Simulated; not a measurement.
# F started in the widest void in zincblende SiGe, 65 atoms, charge −1

Wanted: path and barrier of the jump (PBEsol and HSE06).

Method: density functional theory, PAW datasets, plane waves.

## (1) The system as built

65 atoms (32 Si, 32 Ge, 1 F); a = 11.079 Å, b = 11.079 Å, c = 11.079 Å, α = 90.00°, β = 90.00°, γ = 90.00°. All atoms were shaken off their sites by about 0.02 Å along each axis. Defect site 1: (0.500, 0.500, 0.750).

The runs, in order: (2) PBEsol relaxation at the single k point (¼, ¼, ¼), on 1 × NVIDIA GB300 Max-Q with 8 threads of Arm Neoverse-V2; (3) HSE06 single point at the single k point (¼, ¼, ¼), on 1 × NVIDIA GB300 Max-Q with 8 threads of Arm Neoverse-V2; (4) PBEsol band at the single k point (¼, ¼, ¼), on 1 × NVIDIA GB300 Max-Q with 8 threads of Arm Neoverse-V2; (5) HSE06 single point at the single k point (¼, ¼, ¼), on 1 × NVIDIA GB300 Max-Q with 8 threads of Arm Neoverse-V2.

## (2) Relaxing the atoms with PBEsol

Input file in.yaml:

```yaml
crystal:
  lattice:
    - [11.079496, 0.000000, 0.000000]
    - [0.000000, 11.079496, 0.000000]
    - [0.000000, 0.000000, 11.079496]
  atoms:
    - { symbol: Si, position: [0.002857, 0.998486, 0.000334] }
    - { symbol: Si, position: [0.998681, 0.003511, 0.497308] }
    - { symbol: Si, position: [0.999169, 0.495185, 0.003651] }
    - { symbol: Si, position: [0.998694, 0.500649, 0.498830] }
    - { symbol: Si, position: [0.496535, 0.999069, 0.999868] }
    - { symbol: Si, position: [0.499853, 0.000057, 0.501780] }
    - { symbol: Si, position: [0.502397, 0.498196, 0.998979] }
    - { symbol: Si, position: [0.500270, 0.500594, 0.500757] }
    - { symbol: Si, position: [0.251512, 0.248706, 0.000109] }
    - { symbol: Si, position: [0.248865, 0.248999, 0.500347] }
    - { symbol: Si, position: [0.250579, 0.746138, 0.999015] }
    - { symbol: Si, position: [0.249910, 0.748496, 0.500497] }
    - { symbol: Si, position: [0.752455, 0.251144, 0.000931] }
    - { symbol: Si, position: [0.752002, 0.246611, 0.498927] }
    - { symbol: Si, position: [0.753797, 0.751506, 0.002088] }
    - { symbol: Si, position: [0.749081, 0.748923, 0.502600] }
    - { symbol: Si, position: [0.247311, 0.001295, 0.251155] }
    - { symbol: Si, position: [0.253269, 0.002976, 0.750852] }
    - { symbol: Si, position: [0.247293, 0.500201, 0.251938] }
    - { symbol: Si, position: [0.248413, 0.498169, 0.748153] }
    - { symbol: Si, position: [0.748211, 0.001600, 0.252911] }
    - { symbol: Si, position: [0.747551, 0.002703, 0.748323] }
    - { symbol: Si, position: [0.745129, 0.501514, 0.250280] }
    - { symbol: Si, position: [0.751182, 0.504094, 0.753148] }
    - { symbol: Si, position: [0.999856, 0.252280, 0.249739] }
    - { symbol: Si, position: [0.997337, 0.246649, 0.750556] }
    - { symbol: Si, position: [0.000160, 0.749120, 0.250594] }
    - { symbol: Si, position: [0.999304, 0.748956, 0.750395] }
    - { symbol: Si, position: [0.499520, 0.250070, 0.250891] }
    - { symbol: Si, position: [0.498721, 0.248131, 0.749106] }
    - { symbol: Si, position: [0.499016, 0.750461, 0.250709] }
    - { symbol: Si, position: [0.497853, 0.750410, 0.748859] }
    - { symbol: Ge, position: [0.124653, 0.124743, 0.126523] }
    - { symbol: Ge, position: [0.124354, 0.125974, 0.624309] }
    - { symbol: Ge, position: [0.125600, 0.623199, 0.123730] }
    - { symbol: Ge, position: [0.128176, 0.621369, 0.625910] }
    - { symbol: Ge, position: [0.626253, 0.125647, 0.121743] }
    - { symbol: Ge, position: [0.621728, 0.123847, 0.622360] }
    - { symbol: Ge, position: [0.626328, 0.625384, 0.125028] }
    - { symbol: Ge, position: [0.623495, 0.624184, 0.625705] }
    - { symbol: Ge, position: [0.374612, 0.377754, 0.126834] }
    - { symbol: Ge, position: [0.374791, 0.375921, 0.625001] }
    - { symbol: Ge, position: [0.376094, 0.877078, 0.125856] }
    - { symbol: Ge, position: [0.373590, 0.873706, 0.624380] }
    - { symbol: Ge, position: [0.870740, 0.376990, 0.127223] }
    - { symbol: Ge, position: [0.874640, 0.376558, 0.625742] }
    - { symbol: Ge, position: [0.876002, 0.874944, 0.123751] }
    - { symbol: Ge, position: [0.872194, 0.876704, 0.626097] }
    - { symbol: Ge, position: [0.375022, 0.123786, 0.376471] }
    - { symbol: Ge, position: [0.374883, 0.124865, 0.873036] }
    - { symbol: Ge, position: [0.374958, 0.623592, 0.372796] }
    - { symbol: Ge, position: [0.373445, 0.623984, 0.876063] }
    - { symbol: Ge, position: [0.873292, 0.125792, 0.378798] }
    - { symbol: Ge, position: [0.872987, 0.124970, 0.875647] }
    - { symbol: Ge, position: [0.875007, 0.621713, 0.374500] }
    - { symbol: Ge, position: [0.877278, 0.622494, 0.877554] }
    - { symbol: Ge, position: [0.125749, 0.375980, 0.374765] }
    - { symbol: Ge, position: [0.124215, 0.373021, 0.877942] }
    - { symbol: Ge, position: [0.123976, 0.876846, 0.374383] }
    - { symbol: Ge, position: [0.125293, 0.873903, 0.873488] }
    - { symbol: Ge, position: [0.622999, 0.373637, 0.373686] }
    - { symbol: Ge, position: [0.625669, 0.376458, 0.874874] }
    - { symbol: Ge, position: [0.629054, 0.874572, 0.373377] }
    - { symbol: Ge, position: [0.624504, 0.871974, 0.874813] }
    - { symbol: F, position: [0.501037, 0.500544, 0.749724] }
  symmetry: { detect: false }
kpoints:
  mp_grid: { grid: [1, 1, 1], shift: [0.25, 0.25, 0.25] }
hamiltonian:
  xc: pbesol
total_charge: -1
scf:
  occupations: { method: fermi_dirac, width: 0.01 }
relax:
  f_tol: 0.03
  max_steps: 80
  escape_saddle: false
  adjacent_minimum: "off"
output:
  forces: true
  eigenvalues: true
  populations: true
  charged_corrections: { epsilon: 14 }
```

Run with:

```sh
$ dft run in.yaml --threads 8 --pin off --max-ram 118750MiB --runs-dir r --events-out ev --progress --plain --backend cuda --devices 0,
```

Only the run's report was kept, not its log:

```
                           item             value
                    plane waves             26745
                       k points                 1
                          bands               357
                      electrons               584
SCF iterations of the last step                 6
               free energy (eV)      -156790.1238
        E at zero smearing (eV)      -156790.1238
              Fermi energy (eV)             7.715
           largest force (eV/Å)  0.030 on atom 65
             monopole term (eV)             0.132
```

Run time: 5.6 s. Hardware: 1 × NVIDIA GB300 Max-Q with 8 threads of Arm Neoverse-V2, shared host; peak host memory 2 GiB.

Step by step:

```
accepted step  energy change (eV)  largest force component (eV/Å)  SCF cycles
            1               0.000                           0.864           7
            2              -0.410                           0.235           5
            3              -0.430                           0.049           5
            4              -0.431                           0.028           6
```

Largest shifts, less the median shift:

```
atom  shift (Å)      dx      dy      dz
Ge36      0.067  -0.052   0.041  -0.005
Si15      0.065  -0.053  -0.025  -0.028
Si18      0.061  -0.050  -0.034  -0.006
Si24      0.060  -0.010  -0.048  -0.035
 Si3      0.058  -0.001   0.049  -0.032
Si23      0.058   0.054  -0.019  -0.006
Ge45      0.057   0.045  -0.031  -0.018
Si11      0.057  -0.023   0.048   0.020
```

The shell about the placed atom F65 (Å):

```
atom  before (Å)  after (Å)  own shift (Å)
Ge42       2.403      2.373          0.018
Ge40       2.368      2.409          0.027
Ge62       2.392      2.412          0.029
Ge52       2.414      2.421          0.018
Si24       2.772      2.777          0.061
Si32       2.769      2.782          0.020
 Si7       2.762      2.782          0.041
Si30       2.797      2.787          0.020
```

Spacing of the frontier levels at the single k point (¼, ¼, ¼): 1.11 eV (7.162 to 8.269 eV).

## (3) HSE06 single point

Input file in.yaml:

```yaml
crystal:
  lattice:
    - [11.079496, 0.000000, 0.000000]
    - [0.000000, 11.079496, 0.000000]
    - [0.000000, 0.000000, 11.079496]
  atoms:
    - { symbol: Si, position: [0.999612, 0.999628, 0.999972] }
    - { symbol: Si, position: [0.000066, 0.999993, 0.500570] }
    - { symbol: Si, position: [0.999254, 0.499520, 0.000801] }
    - { symbol: Si, position: [0.999708, 0.499817, 0.499463] }
    - { symbol: Si, position: [0.499582, 0.999168, 0.000848] }
    - { symbol: Si, position: [0.499814, 0.999626, 0.499452] }
    - { symbol: Si, position: [0.499482, 0.499511, 0.000883] }
    - { symbol: Si, position: [0.499898, 0.499913, 0.498172] }
    - { symbol: Si, position: [0.250157, 0.250140, 0.999924] }
    - { symbol: Si, position: [0.250401, 0.250418, 0.500932] }
    - { symbol: Si, position: [0.248596, 0.750348, 0.000789] }
    - { symbol: Si, position: [0.250173, 0.749439, 0.500602] }
    - { symbol: Si, position: [0.750174, 0.248720, 0.000730] }
    - { symbol: Si, position: [0.749420, 0.250171, 0.500660] }
    - { symbol: Si, position: [0.749154, 0.749185, 0.999606] }
    - { symbol: Si, position: [0.750157, 0.750196, 0.499242] }
    - { symbol: Si, position: [0.249832, 0.000232, 0.250652] }
    - { symbol: Si, position: [0.248857, 0.999833, 0.750303] }
    - { symbol: Si, position: [0.248875, 0.500020, 0.250139] }
    - { symbol: Si, position: [0.247676, 0.500125, 0.750538] }
    - { symbol: Si, position: [0.749390, 0.999810, 0.250132] }
    - { symbol: Si, position: [0.750164, 0.999350, 0.750116] }
    - { symbol: Si, position: [0.750179, 0.499707, 0.249784] }
    - { symbol: Si, position: [0.750431, 0.499655, 0.749982] }
    - { symbol: Si, position: [0.000007, 0.250132, 0.250587] }
    - { symbol: Si, position: [0.999539, 0.249023, 0.750295] }
    - { symbol: Si, position: [0.999463, 0.749580, 0.250147] }
    - { symbol: Si, position: [0.999148, 0.750442, 0.750022] }
    - { symbol: Si, position: [0.499652, 0.249010, 0.250129] }
    - { symbol: Si, position: [0.499862, 0.247849, 0.750457] }
    - { symbol: Si, position: [0.499508, 0.750461, 0.249721] }
    - { symbol: Si, position: [0.499298, 0.750503, 0.749989] }
    - { symbol: Ge, position: [0.124891, 0.125133, 0.125158] }
    - { symbol: Ge, position: [0.125073, 0.125275, 0.624781] }
    - { symbol: Ge, position: [0.124113, 0.625174, 0.125390] }
    - { symbol: Ge, position: [0.123580, 0.625008, 0.625454] }
    - { symbol: Ge, position: [0.624909, 0.124398, 0.125380] }
    - { symbol: Ge, position: [0.624759, 0.123761, 0.625476] }
    - { symbol: Ge, position: [0.624248, 0.624494, 0.125695] }
    - { symbol: Ge, position: [0.625208, 0.625435, 0.624535] }
    - { symbol: Ge, position: [0.375021, 0.375288, 0.126270] }
    - { symbol: Ge, position: [0.375672, 0.375919, 0.626348] }
    - { symbol: Ge, position: [0.373773, 0.875192, 0.125643] }
    - { symbol: Ge, position: [0.374995, 0.875937, 0.625661] }
    - { symbol: Ge, position: [0.874900, 0.374080, 0.125605] }
    - { symbol: Ge, position: [0.875724, 0.375263, 0.625638] }
    - { symbol: Ge, position: [0.874293, 0.874585, 0.124967] }
    - { symbol: Ge, position: [0.874858, 0.875158, 0.624496] }
    - { symbol: Ge, position: [0.374302, 0.125191, 0.375743] }
    - { symbol: Ge, position: [0.375063, 0.123632, 0.875409] }
    - { symbol: Ge, position: [0.375043, 0.624902, 0.374148] }
    - { symbol: Ge, position: [0.373860, 0.625545, 0.876069] }
    - { symbol: Ge, position: [0.874777, 0.125020, 0.375517] }
    - { symbol: Ge, position: [0.874871, 0.124276, 0.875582] }
    - { symbol: Ge, position: [0.874861, 0.625077, 0.374858] }
    - { symbol: Ge, position: [0.875348, 0.624402, 0.874896] }
    - { symbol: Ge, position: [0.125252, 0.374339, 0.375677] }
    - { symbol: Ge, position: [0.123670, 0.374953, 0.875309] }
    - { symbol: Ge, position: [0.124972, 0.874630, 0.375513] }
    - { symbol: Ge, position: [0.124304, 0.874952, 0.875489] }
    - { symbol: Ge, position: [0.624825, 0.374945, 0.374133] }
    - { symbol: Ge, position: [0.625473, 0.374021, 0.875853] }
    - { symbol: Ge, position: [0.625085, 0.874915, 0.374818] }
    - { symbol: Ge, position: [0.624320, 0.875217, 0.874842] }
    - { symbol: F, position: [0.499830, 0.499390, 0.749748] }
  symmetry: { detect: false }
kpoints:
  mp_grid: { grid: [1, 1, 1], shift: [0.25, 0.25, 0.25] }
hamiltonian:
  xc: hse06
total_charge: -1
scf:
  occupations: { method: fermi_dirac, width: 0.01 }
output:
  forces: true
  eigenvalues: true
  populations: true
  charged_corrections: { epsilon: 14 }
  eigenstates: { kpoints: [[0.25, 0.25, 0.25]], e_range: [-6.0, 6.0], localisation: true }
```

Run with:

```sh
$ dft run in.yaml --threads 8 --pin off --max-ram 118750MiB --runs-dir r --events-out ev --progress --plain --backend cuda --devices 0,
```

From the report of the run (the log itself wasn't saved):

```
                   item             value
            plane waves             26745
               k points                 1
                  bands               357
              electrons               584
         SCF iterations                20
   outer exchange loops                 2
       free energy (eV)      -158626.5441
E at zero smearing (eV)      -158626.5441
      Fermi energy (eV)             7.784
   largest force (eV/Å)  0.037 on atom 42
     monopole term (eV)             0.132
```

Run time: 36 s. Hardware: 1 × NVIDIA GB300 Max-Q with 8 threads of Arm Neoverse-V2, shared host; peak host memory 4.5 GiB.

Top filled level 6.877 eV, lowest empty level 8.691 eV: 1.81 eV apart at the single k point (¼, ¼, ¼).

Frontier states and how far they spread:

```
level (eV)  spin  filling  atoms sharing it  main element  its share  largest atom
      0.00  both     2.00              64.4            Si       0.50             –
      0.00  both     2.00              64.4            Si       0.50             –
      1.81  both     0.00              62.9            Si       0.55             –
      1.82  both     0.00              62.8            Si       0.55             –
      1.86  both     0.00              59.5            Si       0.56             –
      2.07  both     0.00              61.2            Si       0.54             –
      2.25  both     0.00              63.5            Si       0.55             –
      2.25  both     0.00              63.5            Si       0.55             –
```

Forces by HSE06 reach 0.04 eV/Å at most on these atoms (on Ge42).

## (4) Nudged elastic band for the jump

in.yaml: that of step 3 with these lines changed.

```diff
@@ -75,3 +75,3 @@
 hamiltonian:
-  xc: hse06
+  xc: pbesol
 total_charge: -1
@@ -79,7 +79,72 @@
   occupations: { method: fermi_dirac, width: 0.01 }
-output:
-  forces: true
-  eigenvalues: true
-  populations: true
-  charged_corrections: { epsilon: 14 }
-  eigenstates: { kpoints: [[0.25, 0.25, 0.25]], e_range: [-6.0, 6.0], localisation: true }
+neb:
+  images: 5
+  f_tol: 0.06
+  max_iterations: 90
+  relax_end_points: true
+  final_atoms:
+    - { symbol: Si, position: [0.999612, 0.999628, 0.999972] }
+    - { symbol: Si, position: [0.000066, 0.999993, 0.500570] }
+    - { symbol: Si, position: [0.999254, 0.499520, 0.000801] }
+    - { symbol: Si, position: [0.999708, 0.499817, 0.499463] }
+    - { symbol: Si, position: [0.499582, 0.999168, 0.000848] }
+    - { symbol: Si, position: [0.499814, 0.999626, 0.499452] }
+    - { symbol: Si, position: [0.499482, 0.499511, 0.000883] }
+    - { symbol: Si, position: [0.499898, 0.499913, 0.498172] }
+    - { symbol: Si, position: [0.250157, 0.250140, 0.999924] }
+    - { symbol: Si, position: [0.250401, 0.250418, 0.500932] }
+    - { symbol: Si, position: [0.248596, 0.750348, 0.000789] }
+    - { symbol: Si, position: [0.250173, 0.749439, 0.500602] }
+    - { symbol: Si, position: [0.750174, 0.248720, 0.000730] }
+    - { symbol: Si, position: [0.749420, 0.250171, 0.500660] }
+    - { symbol: Si, position: [0.749154, 0.749185, 0.999606] }
+    - { symbol: Si, position: [0.750157, 0.750196, 0.499242] }
+    - { symbol: Si, position: [0.249832, 0.000232, 0.250652] }
+    - { symbol: Si, position: [0.248857, 0.999833, 0.750303] }
+    - { symbol: Si, position: [0.248875, 0.500020, 0.250139] }
+    - { symbol: Si, position: [0.247676, 0.500125, 0.750538] }
+    - { symbol: Si, position: [0.749390, 0.999810, 0.250132] }
+    - { symbol: Si, position: [0.750164, 0.999350, 0.750116] }
+    - { symbol: Si, position: [0.750179, 0.499707, 0.249784] }
+    - { symbol: Si, position: [0.750431, 0.499655, 0.749982] }
+    - { symbol: Si, position: [0.000007, 0.250132, 0.250587] }
+    - { symbol: Si, position: [0.999539, 0.249023, 0.750295] }
+    - { symbol: Si, position: [0.999463, 0.749580, 0.250147] }
+    - { symbol: Si, position: [0.999148, 0.750442, 0.750022] }
+    - { symbol: Si, position: [0.499652, 0.249010, 0.250129] }
+    - { symbol: Si, position: [0.499862, 0.247849, 0.750457] }
+    - { symbol: Si, position: [0.499508, 0.750461, 0.249721] }
+    - { symbol: Si, position: [0.499298, 0.750503, 0.749989] }
+    - { symbol: Ge, position: [0.124891, 0.125133, 0.125158] }
+    - { symbol: Ge, position: [0.125073, 0.125275, 0.624781] }
+    - { symbol: Ge, position: [0.124113, 0.625174, 0.125390] }
+    - { symbol: Ge, position: [0.123580, 0.625008, 0.625454] }
+    - { symbol: Ge, position: [0.624909, 0.124398, 0.125380] }
+    - { symbol: Ge, position: [0.624759, 0.123761, 0.625476] }
+    - { symbol: Ge, position: [0.624248, 0.624494, 0.125695] }
+    - { symbol: Ge, position: [0.625208, 0.625435, 0.624535] }
+    - { symbol: Ge, position: [0.375021, 0.375288, 0.126270] }
+    - { symbol: Ge, position: [0.375672, 0.375919, 0.626348] }
+    - { symbol: Ge, position: [0.373773, 0.875192, 0.125643] }
+    - { symbol: Ge, position: [0.374995, 0.875937, 0.625661] }
+    - { symbol: Ge, position: [0.874900, 0.374080, 0.125605] }
+    - { symbol: Ge, position: [0.875724, 0.375263, 0.625638] }
+    - { symbol: Ge, position: [0.874293, 0.874585, 0.124967] }
+    - { symbol: Ge, position: [0.874858, 0.875158, 0.624496] }
+    - { symbol: Ge, position: [0.374302, 0.125191, 0.375743] }
+    - { symbol: Ge, position: [0.375063, 0.123632, 0.875409] }
+    - { symbol: Ge, position: [0.375043, 0.624902, 0.374148] }
+    - { symbol: Ge, position: [0.373860, 0.625545, 0.876069] }
+    - { symbol: Ge, position: [0.874777, 0.125020, 0.375517] }
+    - { symbol: Ge, position: [0.874871, 0.124276, 0.875582] }
+    - { symbol: Ge, position: [0.874861, 0.625077, 0.374858] }
+    - { symbol: Ge, position: [0.875348, 0.624402, 0.874896] }
+    - { symbol: Ge, position: [0.125252, 0.374339, 0.375677] }
+    - { symbol: Ge, position: [0.123670, 0.374953, 0.875309] }
+    - { symbol: Ge, position: [0.124972, 0.874630, 0.375513] }
+    - { symbol: Ge, position: [0.124304, 0.874952, 0.875489] }
+    - { symbol: Ge, position: [0.624825, 0.374945, 0.374133] }
+    - { symbol: Ge, position: [0.625473, 0.374021, 0.875853] }
+    - { symbol: Ge, position: [0.625085, 0.874915, 0.374818] }
+    - { symbol: Ge, position: [0.624320, 0.875217, 0.874842] }
+    - { symbol: F, position: [0.624830, 0.624390, 0.874748] }
```

Run with:

```sh
$ dft run in.yaml --threads 8 --pin off --max-ram 118750MiB --runs-dir r --events-out ev --progress --plain --backend cuda --devices 0,
```

The log of this run was not kept. Its report gave:

```
                           item            value
                    plane waves            26745
                       k points                1
                          bands              357
                      electrons              584
SCF iterations of the last step                8
               free energy (eV)     -156789.8000
        E at zero smearing (eV)     -156789.8000
              Fermi energy (eV)            7.706
           largest force (eV/Å)  0.041 on atom 7
```

Wall time 45 s (1 × NVIDIA GB300 Max-Q with 8 threads of Arm Neoverse-V2, shared host); peak host memory 2.8 GiB.

Images of the final band:

```
image  path (Å)  energy (eV)  F65: x      y  z (Å)
    0      0.00        0.000   5.528  5.530  8.305
    1      0.50        0.162   5.792  5.794  8.569
    2      0.99        0.324   6.070  6.071  8.846
    3      1.49        0.130   6.352  6.353  9.128
    4      1.98       -0.260   6.629  6.630  9.405
    5      2.47       -0.459   6.886  6.888  9.662
    6      2.97       -0.560   7.063  7.064  9.839
```

At the highest image the nearest atoms to F65 are Si7 at 2.35 Å, Si32 at 2.35 Å, Si24 at 2.35 Å, Ge52 at 2.38 Å, Ge62 at 2.38 Å.

The barrier read from these images is 0.32 eV, at the single k point (¼, ¼, ¼) in a cell of 65 atoms; the order of the top was left open.

(Continued in part 2 of 2.)
